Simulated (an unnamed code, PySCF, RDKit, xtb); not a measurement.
# C6H12Cl4Si4: ranking a sample of isomers, part 3 of 3

A sample of isomers of C6H12Cl4Si4 is drawn. Aim: find which of them has the lowest free energy at 298.15 K, then its properties. The sample is small against all isomers, and the most stable one of this formula need not be in it. One structure proposed beforehand is put among the starts (marked given), to see whether the search confirms or beats it.

xtb, the unnamed code and PySCF; isolated molecules.

### Step 14. NMR shieldings (GIAO PBE0/pcSseg-1)

An in-house driver calls PySCF's response routines at GIAO PBE0/pcSseg-1; it has no typed input.

Standard output:

```text
coarse grid: 26952 points
cycle   1  E = -3233.2722673964  dE =  1.750e+00  |g| = 7.987e-01  |ddm| = 5.156e+00
cycle   2  E = -3233.2750811153  dE = -2.814e-03  |g| = 8.069e-01  |ddm| = 1.511e+00
cycle   3  E = -3233.4321827621  dE = -1.571e-01  |g| = 2.734e-02  |ddm| = 7.674e-01
cycle   4  E = -3233.4322855443  dE = -1.028e-04  |g| = 1.935e-02  |ddm| = 5.053e-02
cycle   5  E = -3233.4323706633  dE = -8.512e-05  |g| = 5.311e-03  |ddm| = 2.621e-02
cycle   6  E = -3233.4323767701  dE = -6.107e-06  |g| = 2.202e-03  |ddm| = 9.631e-03
final grid: 226400 points
cycle   7  E = -3233.5060479801  dE = -7.124e-05  |g| = 8.768e-03  |ddm| = 4.616e-02
cycle   8  E = -3233.5060458705  dE =  2.110e-06  |g| = 8.669e-03  |ddm| = 1.414e-02
cycle   9  E = -3233.5060635555  dE = -1.769e-05  |g| = 1.132e-03  |ddm| = 7.299e-03
cycle  10  E = -3233.5060637865  dE = -2.310e-07  |g| = 4.396e-04  |ddm| = 1.741e-03
cycle  11  E = -3233.5060638394  dE = -5.287e-08  |g| = 4.281e-05  |ddm| = 6.200e-04
cycle  12  E = -3233.5060638397  dE = -3.420e-10  |g| = 1.179e-05  |ddm| = 6.777e-05
converged SCF energy = -3233.5060638397

GIAO shielding tensors (ppm)
atom      isotropic    diamagn.    paramagn.     s11        s22        s33       span
  0 C      169.147     260.841     -91.694    149.237    177.564    180.640     31.403
  1 C      169.149     260.843     -91.694    149.239    177.565    180.644     31.404
  2 C      169.149     260.844     -91.695    149.237    177.567    180.645     31.408
  3 C      169.153     260.846     -91.694    149.240    177.568    180.650     31.410
  4 C      169.154     260.848     -91.694    149.238    177.569    180.655     31.417
  5 C      169.147     260.843     -91.696    149.235    177.563    180.642     31.407
  6 Cl     886.060    1147.583    -261.523    834.806    834.807    988.567    153.761
  7 Cl     886.047    1147.584    -261.537    834.796    834.803    988.542    153.745
  8 Cl     886.041    1147.583    -261.543    834.791    834.796    988.535    153.744
  9 Cl     886.055    1147.583    -261.528    834.797    834.801    988.568    153.771
 10 Si     321.833     879.221    -557.388    306.452    306.464    352.584     46.132
 11 Si     321.843     879.223    -557.379    306.459    306.463    352.608     46.149
 12 Si     321.846     879.222    -557.376    306.455    306.465    352.617     46.163
 13 Si     321.849     879.221    -557.372    306.463    306.470    352.614     46.151
 14 H       30.699      30.701      -0.002     26.111     29.318     36.669     10.558
 15 H       30.699      30.701      -0.001     26.111     29.318     36.669     10.559
 16 H       30.699      30.701      -0.002     26.111     29.318     36.670     10.559
 17 H       30.699      30.701      -0.002     26.111     29.317     36.669     10.558
 18 H       30.699      30.701      -0.002     26.111     29.318     36.669     10.558
 19 H       30.699      30.701      -0.002     26.111     29.318     36.670     10.559
 20 H       30.699      30.700      -0.001     26.111     29.317     36.669     10.559
 21 H       30.699      30.701      -0.002     26.110     29.317     36.669     10.559
 22 H       30.699      30.701      -0.002     26.111     29.318     36.670     10.559
 23 H       30.699      30.701      -0.002     26.110     29.317     36.669     10.559
 24 H       30.699      30.701      -0.002     26.111     29.318     36.669     10.558
 25 H       30.699      30.701      -0.002     26.110     29.318     36.669     10.559
```

Isotropic shieldings, averaged over atoms that the bond graph makes equivalent (absolute, not shifts):

```csv
atoms,shielding (ppm)
"C1, C2, C3, C4, C5, C6",169.1
"Cl7, Cl8, Cl9, Cl10",886.1
"Si11, Si12, Si13, Si14",321.8
"H15, H16, H17, H18, H19, H20, H21, H22, H23, H24, H25, H26",30.70
```

### Step 15. The cation at the same geometry (PBE0/def2-SVP)

Input file input.yaml:

```yaml
crystal:
  periodic: [false, false, false]
  atoms:
    - {symbol: C, position_ang: [-1.205200, 1.702413, -0.567485]}
    - {symbol: C, position_ang: [1.253111, 0.309079, -1.734056]}
    - {symbol: C, position_ang: [-1.284558, -1.295737, -1.159191]}
    - {symbol: C, position_ang: [1.205210, -1.702424, 0.567437]}
    - {symbol: C, position_ang: [-1.253055, -0.309111, 1.734084]}
    - {symbol: C, position_ang: [1.284499, 1.295786, 1.159212]}
    - {symbol: Cl, position_ang: [-3.976718, 0.103719, 0.007996]}
    - {symbol: Cl, position_ang: [1.415688, 3.513940, -1.213749]}
    - {symbol: Cl, position_ang: [1.246996, -2.857144, -2.471204]}
    - {symbol: Cl, position_ang: [1.314035, -0.760507, 3.676964]}
    - {symbol: Si, position_ang: [-1.890204, 0.049287, 0.003769]}
    - {symbol: Si, position_ang: [0.672902, 1.670240, -0.576910]}
    - {symbol: Si, position_ang: [0.592749, -1.358047, -1.174595]}
    - {symbol: Si, position_ang: [0.624564, -0.361476, 1.747734]}
    - {symbol: H, position_ang: [-1.581291, 1.934260, -1.580273]}
    - {symbol: H, position_ang: [-1.563044, 2.507260, 0.099676]}
    - {symbol: H, position_ang: [0.911885, 0.521275, -2.763362]}
    - {symbol: H, position_ang: [2.357489, 0.285106, -1.760697]}
    - {symbol: H, position_ang: [-1.661767, -1.106270, -2.180343]}
    - {symbol: H, position_ang: [-1.689568, -2.274277, -0.843978]}
    - {symbol: H, position_ang: [2.308908, -1.754860, 0.573304]}
    - {symbol: H, position_ang: [0.835442, -2.686703, 0.907145]}
    - {symbol: H, position_ang: [-1.611576, 0.467197, 2.433901]}
    - {symbol: H, position_ang: [-1.657630, -1.273685, 2.090248]}
    - {symbol: H, position_ang: [0.961822, 2.094815, 1.850854]}
    - {symbol: H, position_ang: [2.389321, 1.285885, 1.173528]}
basis:
  gaussian:
    orbitals: def2-SVP
total_charge: 1
magnetization:
  spin_polarized: true
  initial_magnetization: 1
hamiltonian:
  xc: pbe0
```

The run is started by

```
dft run input.yaml --threads 8 --pin off --max-ram 13920MiB --events-out events.jsonl --progress --plain --runs-dir runs
```

Standard output, shortened:

```text
Warning: RAYON_NUM_THREADS=8 ignored (pool sized by the plan → 8); use --threads N
Functional definition: PBE0
  name "PBE0"
[...]
2808 factors; integrals over basis functions are off by at most 1.2e-3 eV
[...]
mean field -87952.47191706 eV, -3232.1937266252 hartree, gradient 8.6e-6 eV, S^2 0.753265; 10 other end points of the search recorded, 0 dependent functions left out
reference -87952.47195646 eV, -3232.1937280730 hartree; 86, 85 occupied and 202, 203 virtual orbitals, 2808 factors
Total energy: -87952.47195646 eV, -3232.1937280730 hartree
```

Run time: 96 s. Hardware: 8 threads of Intel Xeon Platinum 8375C at 2.90GHz (Ice Lake), shared host; peak memory 2.3 GiB.

Difference from the parent: 9.63 eV.

### Step 16. The anion at the same geometry (PBE0/def2-SVP)

Input file input.yaml:

```yaml
crystal:
  periodic: [false, false, false]
  atoms:
    - symbol: C
      position_ang: [-1.205200, 1.702413, -0.567485]
    - symbol: C
      position_ang: [1.253111, 0.309079, -1.734056]
    - symbol: C
      position_ang: [-1.284558, -1.295737, -1.159191]
    - symbol: C
      position_ang: [1.205210, -1.702424, 0.567437]
    - symbol: C
      position_ang: [-1.253055, -0.309111, 1.734084]
    - symbol: C
      position_ang: [1.284499, 1.295786, 1.159212]
    - symbol: Cl
      position_ang: [-3.976718, 0.103719, 0.007996]
    - symbol: Cl
      position_ang: [1.415688, 3.513940, -1.213749]
    - symbol: Cl
      position_ang: [1.246996, -2.857144, -2.471204]
    - symbol: Cl
      position_ang: [1.314035, -0.760507, 3.676964]
    - symbol: Si
      position_ang: [-1.890204, 0.049287, 0.003769]
    - symbol: Si
      position_ang: [0.672902, 1.670240, -0.576910]
    - symbol: Si
      position_ang: [0.592749, -1.358047, -1.174595]
    - symbol: Si
      position_ang: [0.624564, -0.361476, 1.747734]
    - symbol: H
      position_ang: [-1.581291, 1.934260, -1.580273]
    - symbol: H
      position_ang: [-1.563044, 2.507260, 0.099676]
    - symbol: H
      position_ang: [0.911885, 0.521275, -2.763362]
    - symbol: H
      position_ang: [2.357489, 0.285106, -1.760697]
    - symbol: H
      position_ang: [-1.661767, -1.106270, -2.180343]
    - symbol: H
      position_ang: [-1.689568, -2.274277, -0.843978]
    - symbol: H
      position_ang: [2.308908, -1.754860, 0.573304]
    - symbol: H
      position_ang: [0.835442, -2.686703, 0.907145]
    - symbol: H
      position_ang: [-1.611576, 0.467197, 2.433901]
    - symbol: H
      position_ang: [-1.657630, -1.273685, 2.090248]
    - symbol: H
      position_ang: [0.961822, 2.094815, 1.850854]
    - symbol: H
      position_ang: [2.389321, 1.285885, 1.173528]
basis:
  gaussian: {orbitals: def2-SVP}
hamiltonian: {xc: {name: PBE0}}
scf: {lower_state_search: "off"}
magnetization: {spin_polarized: true, initial_magnetization: 1}
total_charge: -1
```

The run is started by

```
dft run input.yaml --threads 8 --pin off --max-ram 13920MiB --events-out events.jsonl --progress --plain --runs-dir runs
```

Standard output, shortened:

```text
Warning: RAYON_NUM_THREADS=8 ignored (pool sized by the plan → 8); use --threads N
Functional definition: PBE0
  name "PBE0"
[...]
2808 factors; integrals over basis functions are off by at most 1.2e-3 eV
[...]
mean field -87961.67235165 eV, -3232.5318363600 hartree, gradient 4.2e-6 eV, S^2 0.752469; 0 other end points of the search recorded, 0 dependent functions left out
reference -87961.67238984 eV, -3232.5318377635 hartree; 87, 86 occupied and 201, 202 virtual orbitals, 2808 factors
Total energy: -87961.67238984 eV, -3232.5318377635 hartree
Checks for a lower state left out: stability, starts, cluster_reference, orbital_swaps, neighbouring_geometries, increment
```

Run time: 7.8 s. Hardware: 8 threads of Intel Xeon Platinum 8375C at 2.90GHz (Ice Lake), shared host; peak memory 1.4 GiB.

Parent less the species with the added electron: -0.43 eV. The extra electron isn't bound at this geometry, so the number measures the basis, not the molecule.

### Step 17. The triplet at the same geometry (PBE0/def2-SVP)

Input file input.yaml:

```yaml
crystal:
  periodic: [false, false, false]
  atoms:
    - {symbol: C, position_ang: [-1.205200, 1.702413, -0.567485]}
    - {symbol: C, position_ang: [1.253111, 0.309079, -1.734056]}
    - {symbol: C, position_ang: [-1.284558, -1.295737, -1.159191]}
    - {symbol: C, position_ang: [1.205210, -1.702424, 0.567437]}
    - {symbol: C, position_ang: [-1.253055, -0.309111, 1.734084]}
    - {symbol: C, position_ang: [1.284499, 1.295786, 1.159212]}
    - {symbol: Cl, position_ang: [-3.976718, 0.103719, 0.007996]}
    - {symbol: Cl, position_ang: [1.415688, 3.513940, -1.213749]}
    - {symbol: Cl, position_ang: [1.246996, -2.857144, -2.471204]}
    - {symbol: Cl, position_ang: [1.314035, -0.760507, 3.676964]}
    - {symbol: Si, position_ang: [-1.890204, 0.049287, 0.003769]}
    - {symbol: Si, position_ang: [0.672902, 1.670240, -0.576910]}
    - {symbol: Si, position_ang: [0.592749, -1.358047, -1.174595]}
    - {symbol: Si, position_ang: [0.624564, -0.361476, 1.747734]}
    - {symbol: H, position_ang: [-1.581291, 1.934260, -1.580273]}
    - {symbol: H, position_ang: [-1.563044, 2.507260, 0.099676]}
    - {symbol: H, position_ang: [0.911885, 0.521275, -2.763362]}
    - {symbol: H, position_ang: [2.357489, 0.285106, -1.760697]}
    - {symbol: H, position_ang: [-1.661767, -1.106270, -2.180343]}
    - {symbol: H, position_ang: [-1.689568, -2.274277, -0.843978]}
    - {symbol: H, position_ang: [2.308908, -1.754860, 0.573304]}
    - {symbol: H, position_ang: [0.835442, -2.686703, 0.907145]}
    - {symbol: H, position_ang: [-1.611576, 0.467197, 2.433901]}
    - {symbol: H, position_ang: [-1.657630, -1.273685, 2.090248]}
    - {symbol: H, position_ang: [0.961822, 2.094815, 1.850854]}
    - {symbol: H, position_ang: [2.389321, 1.285885, 1.173528]}
basis:
  gaussian: {orbitals: def2-SVP}
magnetization: {spin_polarized: true, initial_magnetization: 2}
hamiltonian: {xc: pbe0}
```

The run is started by

```
dft run input.yaml --threads 8 --pin off --max-ram 13920MiB --events-out events.jsonl --progress --plain --runs-dir runs
```

Standard output, shortened:

```text
Warning: RAYON_NUM_THREADS=8 ignored (pool sized by the plan → 8); use --threads N
Functional definition: PBE0
  name "PBE0"
[...]
2808 factors; integrals over basis functions are off by at most 1.2e-3 eV
[...]
mean field -87956.04362113 eV, -3232.3249843288 hartree, gradient 3.9e-6 eV, S^2 2.003904; 10 other end points of the search recorded, 0 dependent functions left out
reference -87956.04366104 eV, -3232.3249857957 hartree; 87, 85 occupied and 201, 203 virtual orbitals, 2808 factors
Total energy: -87956.04366104 eV, -3232.3249857957 hartree
```

Wall time 1.9 min (8 threads of Intel Xeon Platinum 8375C at 2.90GHz (Ice Lake), shared host); peak memory 2.7 GiB.

It lies 6.06 eV above the singlet.

### Step 18. Outcome

The summary covers parts 1 to 3.

```
                                           quantity                                                                                         value
                             lowest structure found                               Cl[Si@]12C[Si@]3(Cl)C[Si@](Cl)(C1)C[Si@](Cl)(C2)C3, singlet, Td
                                      next finalist  Cl[Si@@H]1C[Si@]2(Cl)C[Si@@]3(Cl)C[C@@H]1[Si@](Cl)(C3)C2, singlet, 24.9 kcal/mol higher in G
          share at equilibrium, among the finalists                                                                                       100.0 %
                                             funnel                       46 starts, 35 minima at GFN2-xTB, 9 screening runs, 3 relaxed, 3 ranked
                      dipole moment (PBE0/def2-SVP)                                                                                        0.00 D
                        HOMO energy (PBE0/def2-SVP)                                                                                      -8.23 eV
                        LUMO energy (PBE0/def2-SVP)                                                                                      -0.91 eV
                      HOMO–LUMO gap (PBE0/def2-SVP)                                                                                       7.32 eV
              lowest excitation (TD-PBE0/def2-SVPD)                                                                           6.12 eV (f = 0.000)
lowest triplet excitation, same level, Tamm-Dancoff                                                                                       5.89 eV
                         vertical ionisation energy                                                                                       9.63 eV
                         vertical electron affinity                                            -0.43 eV (unbound: the value depends on the basis)
                      vertical triplet less singlet                                                                                      +6.06 eV
```

**Reading.** The search ends on `Cl[Si@]12C[Si@]3(Cl)C[Si@](Cl)(C1)C[Si@](Cl)(C2)C3`. The margin of 24.9 kcal/mol over the next finalist is beyond the usual error of the last level; it says nothing of structures that weren't ranked. GFN2-xTB, HF/STO-3G, r2SCAN-D4/def2-SVP and r2SCAN-D4/def2-SVP, relaxed already put its bonding pattern lowest among the structures in one piece. 3 minima inside the window were never screened. The structure proposed beforehand is the winner. The search is not exhaustive (a finite list of starts, one conformer a finalist), so a lower isomer can't be ruled out. Only 24 drawn patterns were tried, so whole families of isomers are missing, and the result ranks this sample alone. The lowest isomer need not be the one that is made and kept in a bottle, which depends on barriers.
